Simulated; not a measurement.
# CsTa2P3: one candidate structure

Aim: relax CsTa2P3 from this start, Li3CeBi2 type (P-3m1, No. 164), and see where it ends.

Program: an electronic-structure code. Level of theory: DFT PBE, scalar-relativistic, plane waves, PAW. These are calculated values, not measurements.

### 1 The system as given

The structure is trigonal, space group P-3m1 (No. 164). Conventional cell: a = 4.684 Å, b = 4.684 Å, c = 7.485 Å, α = 90.00°, β = 90.00°, γ = 120.00°. Around Cs (site symmetry -3m) lie 6 Ta at 3.30 Å and 8 P at 3.74 to 3.78 Å. Ta (site symmetry 3m) has 7 P at 2.81 to 3.27 Å in its first shell of neighbours. P (site symmetry -3m) is surrounded by 6 P at 2.92 Å and 6 Ta at 3.27 Å and 2 Cs at 3.74 Å.

Structure file:

```
Cs Ta P
1.0
     4.68383    0.00000    0.00000
    -2.34191    4.05631    0.00000
     0.00000    0.00000    7.48531
Cs Ta P
1 2 3
Direct
  0.00000 0.00000 0.00000
  0.33333 0.66667 0.25328
  0.66667 0.33333 0.74672
  0.33333 0.66667 0.64700
  0.66667 0.33333 0.35300
  0.00000 0.00000 0.50000
```

### 2 Probe: one point at the start

input.yaml reads:

```yaml
crystal:
  lattice:
    - [4.683825454, 0.0, 0.0]
    - [-2.3419127271, 4.0563118301, 0.0]
    - [0.0, 0.0, 7.4853136352]
  atoms:
    - { symbol: Cs, position: [0.0, 0.0, 0.0] }
    - { symbol: Ta, position: [0.3333333333, 0.6666666667, 0.25328] }
    - { symbol: Ta, position: [0.6666666667, 0.3333333333, 0.74672] }
    - { symbol: P, position: [0.3333333333, 0.6666666667, 0.647] }
    - { symbol: P, position: [0.6666666667, 0.3333333333, 0.353] }
    - { symbol: P, position: [0.0, 0.0, 0.5] }
basis:
  ecutwfc: 420
kpoints:
  mp_grid: { grid: [6, 6, 4] }
hamiltonian:
  xc: pbe
scf:
  occupations: { method: gaussian, width: 0.1 }
  lower_state_search: "off"
output:
  forces: true
  stress: true
  eigenvalues: true
```

Run with:

```
$ dft run input.yaml --threads 1 --pin off --max-ram 2560MiB --backend cpu --events-out ev --progress --plain --runs-dir out
```

Output (excerpt; [...] marks lines left out):

```text
[...]
SCF converged after 7 iterations
Free energy (F): -27795.735982 eV
[...]
E sigma→0 (E₀):  -27795.719070 eV
Entropy (-TS):   -0.033824 eV (-5.637 meV/atom)
Fermi energy:    10.085747 eV
[...]
--- Forces (eV/Å), atoms counted from 1 ---
  atom   1  Cs     0.00000000    -0.00000000     0.00000000
  atom   2  Ta    -0.00000000     0.00000000     4.06672494
  atom   3  Ta     0.00000000     0.00000000    -4.06672494
  atom   4  P     -0.00000000    -0.00000000     0.66165115
  atom   5  P      0.00000000     0.00000000    -0.66165115
  atom   6  P      0.00000000    -0.00000000     0.00000000
[...]
--- Stress (GPa, compression-positive) ---
      -10.968765      -0.000000      -0.000000
       -0.000000     -10.968765      -0.000000
       -0.000000      -0.000000     -15.553800
  P = ⅓ Tr σ = -12.4971 GPa (-124.971 kbar)
--- Band table (eV; the first three rows and the last of 24) ---
[...]
```

Wall time 7.2 s (1 thread of Arm Neoverse V2, shared host); peak memory 0.42 GiB.

From the probe: pressure -12.5 GPa, largest force 4.07 eV/Å, gap on this mesh none (metal). Stress or forces are large, so a loose relaxation on a coarse mesh comes first.

### 3 Coarse relaxation

Edit input.yaml of step 2 so:

```diff
@@ -15,3 +15,3 @@
 kpoints:
-  mp_grid: { grid: [6, 6, 4] }
+  mp_grid: { grid: [6, 6, 2] }
 hamiltonian:
@@ -25 +25,6 @@
   eigenvalues: true
+relax:
+  adjacent_minimum: "off"
+  f_tol: 0.04
+  max_steps: 70
+  cell: { stress_tol: 0.4 }
```

Run with:

```
$ dft run input.yaml --threads 1 --pin off --max-ram 2560MiB --backend cpu --events-out ev --progress --plain --runs-dir out
```

Output:

```text
Warning: RAYON_NUM_THREADS=1 ignored (pool sized by the plan → 1); use --threads N
Engine: dft, aarch64-unknown-linux-gnu
Pseudopotentials: kind: paw
Pseudopotential: Cs, paw, valence charge 9, recommended cutoff 420 eV (normal), Cs.paw
Pseudopotential: Ta, paw, valence charge 13, recommended cutoff 420 eV (normal), Ta.paw
Pseudopotential: P, paw, valence charge 5, recommended cutoff 420 eV (normal), P.paw
Functional definition: PBE
  parameter kappa = 0.804
  parameter beta = 0.06672455060314922
  exchange = pbe_x(kappa = kappa, mu = beta*pi^2/3)
  correlation = pbe_c(beta = beta)
Crystal: 6 atoms, lattice volume = 142.214 Å³
Basis set: ecut = 420 eV, 2791 PW (Γ), exchange–correlation on 64×64×108 points (8 copies of the dense FFT grid, shifted against one another)
Bands: 31, of which v1, the nominal top of the filled ones, is band 25 counted from 1 (24 counted from 0)
Symmetry: 12 space group operations
Space group: P-3m1 (ITA 164), of the structure as read, at distance tolerance 5.2e-5 Å
k-points: 14 of 72
Non-local potential: Cs, projectors of the file, l = 0: 3, l = 1: 2, l = 2: 2, l = 3: 2
Non-local potential: Ta, projectors of the file, l = 0: 3, l = 1: 2, l = 2: 2, l = 3: 1
Non-local potential: P, projectors of the file, l = 0: 2, l = 1: 2, l = 2: 2
PAW form: soft (Blöchl's): semilocal exchange-correlation on the pseudo side does not see the compensation charge
PAW one-centre angular grid: Cs, 194 points (default); XC on 64 Gauss nodes
PAW one-centre angular grid: Ta, 590 points (default); XC on 64 Gauss nodes
PAW one-centre angular grid: P, 110 points (default); XC on 64 Gauss nodes
Initial density: superposition of atomic densities (neutral atoms: chi_scale 0, normalization atom), corrected by the library's trained network
Initial wavefunctions: pseudopotential atomic-orbital guess
Functional: x = pbe(κ = 0.804, μ = 0.2195149727645171), c = pbe(β = 0.06672455060314922)
SCF iter   1: F=—  HF=-27795.816115 eV  |F-HF|=—  |Δ(HF+E_count)|=         —  Δρ=9.23e-3  dr2=4.76e-1  ethr=1.77e-3  ⟨swp⟩=7.3  Hψ=2216  notcnv=0
preconditioner: auto → Kerker (q_TF=auto, 2.292 Å⁻¹)  [metal: Δε(μ)=0.015 eV  Ē_g=5.937 eV  σ=0.100 eV  W_gap=0.08  n_scr=34 (ndim 8)  ℏωp=17.6 eV  f_vac=0.000  D(μ)=6.81/eV (n_scr^D=54)]
SCF iter   2: F=—  HF=-27795.780938 eV  |F-HF|=—  |Δ(HF+E_count)|=   3.52e-2  Δρ=4.61e-3  dr2=1.21e-1  ethr=9.53e-4  ⟨swp⟩=1.2  Hψ=559  notcnv=0
SCF iter   3: F=—  HF=-27795.770542 eV  |F-HF|=—  |Δ(HF+E_count)|=   1.04e-2  Δρ=8.51e-4  dr2=1.98e-3  ethr=2.42e-4  ⟨swp⟩=2.0  Hψ=543  notcnv=0
SCF iter   4: F=—  HF=-27795.770332 eV  |F-HF|=—  |Δ(HF+E_count)|=   2.10e-4  Δρ=5.10e-4  dr2=1.06e-3  ethr=3.97e-6  ⟨swp⟩=3.2  Hψ=727  notcnv=0
SCF iter   5: F=—  HF=-27795.770219 eV  |F-HF|=—  |Δ(HF+E_count)|=   1.13e-4  Δρ=1.05e-4  dr2=3.04e-5  ethr=2.12e-6  ⟨swp⟩=2.0  Hψ=513  notcnv=0
SCF iter   6: F=—  HF=-27795.770219 eV  |F-HF|=—  |Δ(HF+E_count)|=   4.21e-7  Δρ=2.46e-5  dr2=1.23e-6  ethr=6.07e-8  ⟨swp⟩=2.0  Hψ=651  notcnv=0
SCF iter   7: F=-27795.770219 eV  HF=-27795.770219 eV  |F-HF|=2.22e-9  |Δ(HF+E_count)|=   2.58e-8  Δρ=4.91e-6  dr2=4.96e-8  ethr=2.00e-10  ⟨swp⟩=9.7  Hψ=2325  notcnv=0
SCF 1 converged in 7 iterations: F = -27795.770219 eV  dr2 = 4.96e-8
relax step   1: F+E_penalty+E_count = -27795.77021904 eV  Δ(F+E_penalty+E_count) = +0.000e0 eV  max|allowed force component| = 4.143e0 eV/Å  Δτ_max = 0.0000 Å  P = -12.563 GPa  Ω = 142.214 Å³  (7 SCF iters, dr2 threshold 1.00e-7 eV, accepted)
Crystal: 6 atoms, lattice volume = 134.667 Å³
Basis set: ecut = 420 eV, 2671 PW (Γ), exchange–correlation on 64×64×108 points (8 copies of the dense FFT grid, shifted against one another)
Initial density: handed on by an earlier stage of this run
Initial wavefunctions: those handed on with the density
iter 1 solved again at ethr=1.22e-3 eV; its pass at ethr=3.10e-3 eV (dr2=6.11e-1 eV) is discarded
SCF iter   1: F=—  HF=-27798.049657 eV  |F-HF|=—  |Δ(HF+E_count)|=         —  Δρ=1.24e-2  dr2=6.11e-1  ethr=1.22e-3  ⟨swp⟩=1.1  Hψ=2754  notcnv=0
preconditioner: auto → Kerker (q_TF=auto, 2.313 Å⁻¹)  [metal: Δε(μ)=0.044 eV  Ē_g=6.249 eV  σ=0.100 eV  W_gap=0.24  n_scr=22 (ndim 8)  ℏωp=18.1 eV  f_vac=0.000  D(μ)=5.35/eV (n_scr^D=36)]
SCF iter   2: F=—  HF=-27797.995605 eV  |F-HF|=—  |Δ(HF+E_count)|=   5.41e-2  Δρ=6.60e-3  dr2=1.77e-1  ethr=1.22e-3  ⟨swp⟩=1.4  Hψ=447  notcnv=0
SCF iter   3: F=—  HF=-27797.976404 eV  |F-HF|=—  |Δ(HF+E_count)|=   1.92e-2  Δρ=1.16e-3  dr2=3.37e-3  ethr=3.55e-4  ⟨swp⟩=2.1  Hψ=538  notcnv=0
SCF iter   4: F=—  HF=-27797.976642 eV  |F-HF|=—  |Δ(HF+E_count)|=   2.38e-4  Δρ=3.58e-4  dr2=3.19e-4  ethr=6.74e-6  ⟨swp⟩=2.3  Hψ=630  notcnv=0
SCF iter   5: F=—  HF=-27797.976674 eV  |F-HF|=—  |Δ(HF+E_count)|=   3.20e-5  Δρ=7.63e-5  dr2=1.16e-5  ethr=6.38e-7  ⟨swp⟩=2.1  Hψ=560  notcnv=0
SCF iter   6: F=—  HF=-27797.976678 eV  |F-HF|=—  |Δ(HF+E_count)|=   3.63e-6  Δρ=1.80e-5  dr2=7.46e-7  ethr=2.32e-8  ⟨swp⟩=2.3  Hψ=697  notcnv=0
SCF iter   7: F=-27797.976678 eV  HF=-27797.976678 eV  |F-HF|=1.59e-8  |Δ(HF+E_count)|=   6.62e-8  Δρ=4.45e-6  dr2=5.17e-8  ethr=1.20e-9  ⟨swp⟩=8.4  Hψ=1897  notcnv=0
SCF 2 converged in 7 iterations: F = -27797.976678 eV  dr2 = 5.17e-8
relax step   2: F+E_penalty+E_count = -27797.97667770 eV  Δ(F+E_penalty+E_count) = -2.206e0 eV  max|allowed force component| = 4.119e0 eV/Å  Δτ_max = 0.1969 Å  P = -8.795 GPa  Ω = 134.667 Å³  energy of the carried Pulay correction = +9.042e-4 eV  (7 SCF iters, dr2 threshold 6.00e-7 eV, accepted)
Crystal: 6 atoms, lattice volume = 130.608 Å³
Basis set: ecut = 420 eV, 2575 PW (Γ), exchange–correlation on 64×64×108 points (8 copies of the dense FFT grid, shifted against one another)
iter 1 solved again at ethr=9.97e-4 eV; its pass at ethr=3.10e-3 eV (dr2=4.99e-1 eV) is discarded
SCF iter   1: F=—  HF=-27799.733881 eV  |F-HF|=—  |Δ(HF+E_count)|=         —  Δρ=1.44e-2  dr2=5.01e-1  ethr=9.97e-4  ⟨swp⟩=1.0  Hψ=2564  notcnv=0
preconditioner: auto → Kerker (q_TF=auto, 2.325 Å⁻¹)  [metal: Δε(μ)=0.076 eV  Ē_g=6.525 eV  σ=0.100 eV  W_gap=0.39  n_scr=22 (ndim 8)  ℏωp=18.4 eV  f_vac=0.000  D(μ)=5.75/eV (n_scr^D=42)]
SCF iter   2: F=—  HF=-27799.681755 eV  |F-HF|=—  |Δ(HF+E_count)|=   5.21e-2  Δρ=7.73e-3  dr2=1.43e-1  ethr=9.97e-4  ⟨swp⟩=1.4  Hψ=453  notcnv=0
SCF iter   3: F=—  HF=-27799.664903 eV  |F-HF|=—  |Δ(HF+E_count)|=   1.69e-2  Δρ=1.18e-3  dr2=3.88e-3  ethr=2.87e-4  ⟨swp⟩=2.1  Hψ=559  notcnv=0
SCF iter   4: F=—  HF=-27799.665296 eV  |F-HF|=—  |Δ(HF+E_count)|=   3.93e-4  Δρ=3.86e-4  dr2=5.06e-4  ethr=7.76e-6  ⟨swp⟩=2.5  Hψ=643  notcnv=0
SCF iter   5: F=—  HF=-27799.665349 eV  |F-HF|=—  |Δ(HF+E_count)|=   5.25e-5  Δρ=9.89e-5  dr2=2.28e-5  ethr=1.01e-6  ⟨swp⟩=2.1  Hψ=585  notcnv=0
SCF iter   6: F=—  HF=-27799.665354 eV  |F-HF|=—  |Δ(HF+E_count)|=   5.48e-6  Δρ=1.88e-5  dr2=6.29e-7  ethr=4.55e-8  ⟨swp⟩=2.0  Hψ=633  notcnv=0
SCF iter   7: F=-27799.665354 eV  HF=-27799.665354 eV  |F-HF|=3.33e-9  |Δ(HF+E_count)|=   1.29e-7  Δρ=3.53e-6  dr2=1.73e-8  ethr=1.20e-9  ⟨swp⟩=8.0  Hψ=1938  notcnv=0
SCF 3 converged in 7 iterations: F = -27799.665354 eV  dr2 = 1.73e-8
relax step   3: F+E_penalty+E_count = -27799.66535431 eV  Δ(F+E_penalty+E_count) = -1.689e0 eV  max|allowed force component| = 3.690e0 eV/Å  Δτ_max = 0.1950 Å  P = -4.444 GPa  Ω = 130.608 Å³  energy of the carried Pulay correction = +1.411e-3 eV  (7 SCF iters, dr2 threshold 6.00e-7 eV, accepted)
[... from here on, the SCF cycles and remarks between the steps are left out ...]
relax step   4: F+E_penalty+E_count = -27801.25384610 eV  Δ(F+E_penalty+E_count) = -1.588e0 eV  max|allowed force component| = 3.040e0 eV/Å  Δτ_max = 0.1950 Å  P = -1.511 GPa  Ω = 129.352 Å³  energy of the carried Pulay correction = +1.571e-3 eV  (7 SCF iters, dr2 threshold 6.00e-7 eV, accepted)
relax step   5: F+E_penalty+E_count = -27802.70629382 eV  Δ(F+E_penalty+E_count) = -1.452e0 eV  max|allowed force component| = 1.668e0 eV/Å  Δτ_max = 0.1951 Å  P = +0.243 GPa  Ω = 129.449 Å³  energy of the carried Pulay correction = +1.559e-3 eV  (7 SCF iters, dr2 threshold 6.00e-7 eV, accepted)
relax step   6: F+E_penalty+E_count = -27803.73938296 eV  Δ(F+E_penalty+E_count) = -1.033e0 eV  max|allowed force component| = 9.453e-1 eV/Å  Δτ_max = 0.1492 Å  P = +1.144 GPa  Ω = 130.941 Å³  energy of the carried Pulay correction = +1.369e-3 eV  (7 SCF iters, dr2 threshold 6.00e-7 eV, accepted)
relax step   7: F+E_penalty+E_count = -27804.26876106 eV  Δ(F+E_penalty+E_count) = -5.294e-1 eV  max|allowed force component| = 6.249e-1 eV/Å  Δτ_max = 0.1364 Å  P = +1.949 GPa  Ω = 133.107 Å³  energy of the carried Pulay correction = +1.097e-3 eV  (8 SCF iters, dr2 threshold 6.00e-7 eV, accepted)
relax step   8: F+E_penalty+E_count = -27804.52108788 eV  Δ(F+E_penalty+E_count) = -2.523e-1 eV  max|allowed force component| = 4.045e-1 eV/Å  Δτ_max = 0.0785 Å  P = +1.557 GPa  Ω = 134.409 Å³  energy of the carried Pulay correction = +9.359e-4 eV  (7 SCF iters, dr2 threshold 6.00e-7 eV, accepted)
relax step   9: F+E_penalty+E_count = -27804.59578881 eV  Δ(F+E_penalty+E_count) = -7.470e-2 eV  max|allowed force component| = 2.679e-1 eV/Å  Δτ_max = 0.0374 Å  P = +1.668 GPa  Ω = 136.220 Å³  energy of the carried Pulay correction = +7.141e-4 eV  (6 SCF iters, dr2 threshold 6.00e-7 eV, accepted)
relax step  10: F+E_penalty+E_count = -27804.61766346 eV  Δ(F+E_penalty+E_count) = -2.187e-2 eV  max|allowed force component| = 1.443e-1 eV/Å  Δτ_max = 0.0284 Å  P = -0.771 GPa  Ω = 140.821 Å³  energy of the carried Pulay correction = +1.632e-4 eV  (5 SCF iters, dr2 threshold 6.00e-7 eV, accepted)
relax step  11: F+E_penalty+E_count = -27804.62091643 eV  Δ(F+E_penalty+E_count) = -3.253e-3 eV  max|allowed force component| = 2.860e-2 eV/Å  Δτ_max = 0.0077 Å  P = +0.019 GPa  Ω = 140.030 Å³  energy of the carried Pulay correction = +2.567e-4 eV  (6 SCF iters, dr2 threshold 6.00e-7 eV, accepted)
Basis set: ecut = 420 eV, 2747 PW (Γ), exchange–correlation on 60×60×120 points (8 copies of the dense FFT grid, shifted against one another)
Initial wavefunctions: pseudopotential atomic-orbital guess (no wavefunctions were taken with the density)
iter 1 solved again at ethr=1.45e-7 eV; its pass at ethr=3.10e-3 eV (dr2=7.27e-5 eV) is discarded
SCF iter   1: F=—  HF=-27804.637201 eV  |F-HF|=—  |Δ(HF+E_count)|=         —  Δρ=4.59e-4  dr2=2.57e-5  ethr=1.45e-7  ⟨swp⟩=4.1  Hψ=3387  notcnv=0
preconditioner: auto → LDOS  [metal: Δε(μ)=0.103 eV  Ē_g=7.279 eV  σ=0.100 eV  W_gap=0.44  n_scr=36 (ndim 8)  ℏωp=17.8 eV  f_vac=0.016  D(μ)=4.66/eV (n_scr^D=36)  β→1.0]
SCF iter   2: F=—  HF=-27804.638488 eV  |F-HF|=—  |Δ(HF+E_count)|=   1.29e-3  Δρ=2.44e-5  dr2=9.70e-7  ethr=5.14e-8  ⟨swp⟩=2.0  Hψ=664  notcnv=0
SCF iter   3: F=—  HF=-27804.638488 eV  |F-HF|=—  |Δ(HF+E_count)|=   6.64e-7  Δρ=9.69e-6  dr2=2.57e-7  ethr=1.94e-9  ⟨swp⟩=2.0  Hψ=737  notcnv=0
SCF iter   4: F=—  HF=-27804.638488 eV  |F-HF|=—  |Δ(HF+E_count)|=   6.50e-8  Δρ=3.08e-6  dr2=1.65e-8  ethr=5.13e-10  ⟨swp⟩=2.1  Hψ=662  notcnv=0
SCF iter   5: F=-27804.638488 eV  HF=-27804.638488 eV  |F-HF|=2.36e-10  |Δ(HF+E_count)|=   1.39e-9  Δρ=6.98e-7  dr2=7.68e-10  ethr=7.68e-12  ⟨swp⟩=8.5  Hψ=2066  notcnv=0
SCF 12 converged in 5 iterations: F = -27804.638488 eV  dr2 = 7.68e-10
relax step  12: F+E_penalty+E_count = -27804.63848812 eV  Δ(F+E_penalty+E_count) = -1.757e-2 eV  max|allowed force component| = 2.471e-2 eV/Å  Δτ_max = 0.0000 Å  P = +0.152 GPa  Ω = 140.030 Å³  stress off target by 3.27e-1 GPa  SCF on the basis re-selected at this cell (its energy is not comparable with the rows above)  (5 SCF iters)
basis re-selected at this cell: Δ(F+E_penalty+E_count) = -1.757e-2 eV, ΔP = +0.133 GPa vs the last step (what re-selecting the basis moved, of the pressure what is left beyond the Pulay correction that the steps carried, after the strain that the cell walked since its last selection, with what the two solves' SCF thresholds leave and, on support functions, any second-order correction that the steps lacked; it is no measure of the basis error at this ecutwfc). The dense FFT grid was sized anew with the basis: this SCF ran on 30×30×60 points, the steps before it on 32×32×54, so part of this shift can come from that change (see relax.cell in the input reference). This SCF's stress stands 3.27e-1 GPa from its target on what of the cell is left free (relax.cell.stress_tol is 4.00e-1 GPa) and its largest allowed force component is 2.47e-2 eV/Å (relax.f_tol is 4.00e-2 eV/Å): within both
SCF converged after 5 iterations
Free energy (F): -27804.638488 eV
Harris-Foulkes:  -27804.638488 eV  (|F-HF|=2.36e-10)
Internal energy: -27804.615183 eV  (E = F + TS)
E sigma→0 (E₀):  -27804.626836 eV
Entropy (-TS):   -0.023305 eV (-3.884 meV/atom)
Fermi energy:    9.953022 eV
--- Per-component energies (eV) ---
  E_band       = -394.702180
  E_kinetic    = 1089.061839
  E_local      = -3822.251803  (includes V_loc(G=0)·N_el)
  E_nonlocal   = 160.633295
  E_hartree    = 1583.654188
  E_xc         = -797.911797
  E_vxc        = -719.869373  (∫ρ·V_xc dr)
  E_paw        = -23568.099117  (= ΣΔE_a)
  E_vpaw       = -269.584222  (= ΣTr[D̂ρ^β])
  E_aug_tail   = 0.000298  (compensation charges beyond the density's cutoff)
  E_ewald      = -2449.702087
  E_smearing   = -0.023305  (= −TS)
  E_closure    = -0.000000  (closes the sum)
  Σ components = -27804.638488   (vs F -27804.638488, Δ=0.00e0)
--- Forces (eV/Å), atoms counted from 1 ---
  atom   1  Cs     0.00000000    -0.00000000     0.00000000
  atom   2  Ta     0.00000000     0.00000000    -0.02471244
  atom   3  Ta    -0.00000000    -0.00000000     0.02471244
  atom   4  P      0.00000000     0.00000000    -0.00243736
  atom   5  P     -0.00000000    -0.00000000     0.00243736
  atom   6  P      0.00000000     0.00000000     0.00000000
  max |Σ_I F_I| component: 3.59e-17 eV/Å
--- Stress (GPa, compression-positive) ---
        0.065332       0.000000      -0.000000
        0.000000       0.065332      -0.000000
        0.000000      -0.000000       0.326517
  P = ⅓ Tr σ = 0.1524 GPa (1.524 kbar)
--- Band table (eV; the first three rows and the last of 14) ---
  k-point 0: bands = ["-57.7618", "-57.7130", "-24.4137", "-24.3908", "-24.3908", "-24.2063", "-24.1562", "-24.1562", "-12.1645", "-2.8119", "-0.6025", "1.3341", "1.3685", "1.3685", "1.7641", "4.5400", "4.5400", "6.3904", "7.0397", "7.0397", "7.8458", "9.2550", "9.4091", "9.4091", "10.0213", "10.0213", "11.5096", "12.7094", "12.8379", "12.8379", "13.3651"]
  k-point 1: bands = ["-57.7618", "-57.7130", "-24.4137", "-24.3908", "-24.3908", "-24.2063", "-24.1562", "-24.1562", "-12.1644", "-2.8440", "-0.3081", "0.6100", "1.3686", "1.3686", "2.3349", "4.5354", "4.5354", "5.9193", "7.0599", "7.0599", "8.4449", "9.1338", "9.4425", "9.4425", "9.9565", "9.9565", "11.5715", "12.4570", "12.6267", "12.6267", "14.1115"]
  k-point 2: bands = ["-57.7589", "-57.7159", "-24.4288", "-24.4156", "-24.4030", "-24.1875", "-24.1470", "-24.1463", "-12.1388", "-2.4973", "-0.4344", "0.9063", "1.3098", "1.3406", "1.4392", "4.7990", "5.0147", "6.0316", "6.5924", "7.1689", "8.2073", "8.8013", "8.9935", "9.7053", "9.9737", "10.4172", "11.6780", "12.1037", "12.2657", "13.1982", "13.2750"]
  k-point 13: bands = ["-57.7372", "-57.7372", "-24.4695", "-24.4654", "-24.4654", "-24.1313", "-24.1313", "-24.1145", "-12.0468", "-0.7994", "0.0412", "0.0412", "0.8174", "0.8174", "1.1842", "4.3384", "4.3384", "5.4888", "7.4608", "7.4608", "7.7649", "8.7911", "8.7911", "9.1196", "9.2248", "10.8228", "10.8228", "12.0054", "12.0054", "13.6447", "13.9904"]
--- Relaxed structure (11 steps of the walk, 11 accepted, 1 SCFs on fresh bases) ---
  F+E_penalty+E_count = -27804.63848812 eV   max|allowed force component| = 2.471e-2 eV/Å   (the final SCF, on the basis selected at the relaxed cell)
  cell:  # Å, volume = 140.0300 Å³
    - [4.257481413425407, 5.2479712133050074e-11, 6.739977533394377e-33]
    - [-2.1287407067581525, 3.687087060140241, -6.375790081596496e-33]
    - [1.0771290738133969e-32, -5.5467544185689884e-33, 8.920414397032232]
  atoms:
    - { symbol: Cs, position: [9.258566159210675e-35, 1.406260230435549e-34, 2.1243774994734545e-19] }
    - { symbol: Ta, position: [0.3333333333333333, 0.6666666666666665, 0.4067837696169189] }
    - { symbol: Ta, position: [0.6666666666666666, 0.33333333333333337, 0.5932162303830811] }
    - { symbol: P, position: [0.3333333333333333, 0.6666666666666665, 0.7049245389435226] }
    - { symbol: P, position: [0.6666666666666666, 0.33333333333333337, 0.29507546105647725] }
    - { symbol: P, position: [2.2818714094399298e-34, -3.351614359355177e-34, 0.49999999999999994] }
```

It took 62 s on 1 thread of Arm Neoverse V2, shared host; peak memory 0.42 GiB.

Relaxation path:

```csv
step,E - E(step 1) (eV/cell),largest force component (eV/Å),pressure (GPa),volume (Å³)
1,0.0000,4.1434,-12.56,142.21
2,-2.2065,4.1187,-8.80,134.67
3,-3.8951,3.6898,-4.44,130.61
4,-5.4836,3.0396,-1.51,129.35
5,-6.9361,1.6682,0.24,129.45
6,-7.9692,0.9453,1.14,130.94
7,-8.4985,0.6249,1.95,133.11
8,-8.7509,0.4045,1.56,134.41
9,-8.8256,0.2679,1.67,136.22
10,-8.8474,0.1443,-0.77,140.82
11,-8.8507,0.0286,0.02,140.03
12,-8.8683,0.0247,0.15,140.03
```

Step 1 is the start. Step 12 repeats the geometry before it on a plane-wave basis chosen anew for that cell, so its energy need not be comparable with the rows above.

|  | before | after | change |
| --- | --- | --- | --- |
| a (Å) | 4.684 | 4.257 | -9.1 % |
| b (Å) | 4.684 | 4.257 | -9.1 % |
| c (Å) | 7.485 | 8.920 | +19.2 % |
| volume (Å³/atom) | 23.70 | 23.34 | -1.5 % |
| shortest distance (Å) | 2.805 | 2.595 | -7.5 % |
| space group (0.01 Å) | P-3m1 | P-3m1 | same |

The run keeps the 12 symmetry operations of the start, so it could not have lowered the symmetry.

[end of part 1 of 2]
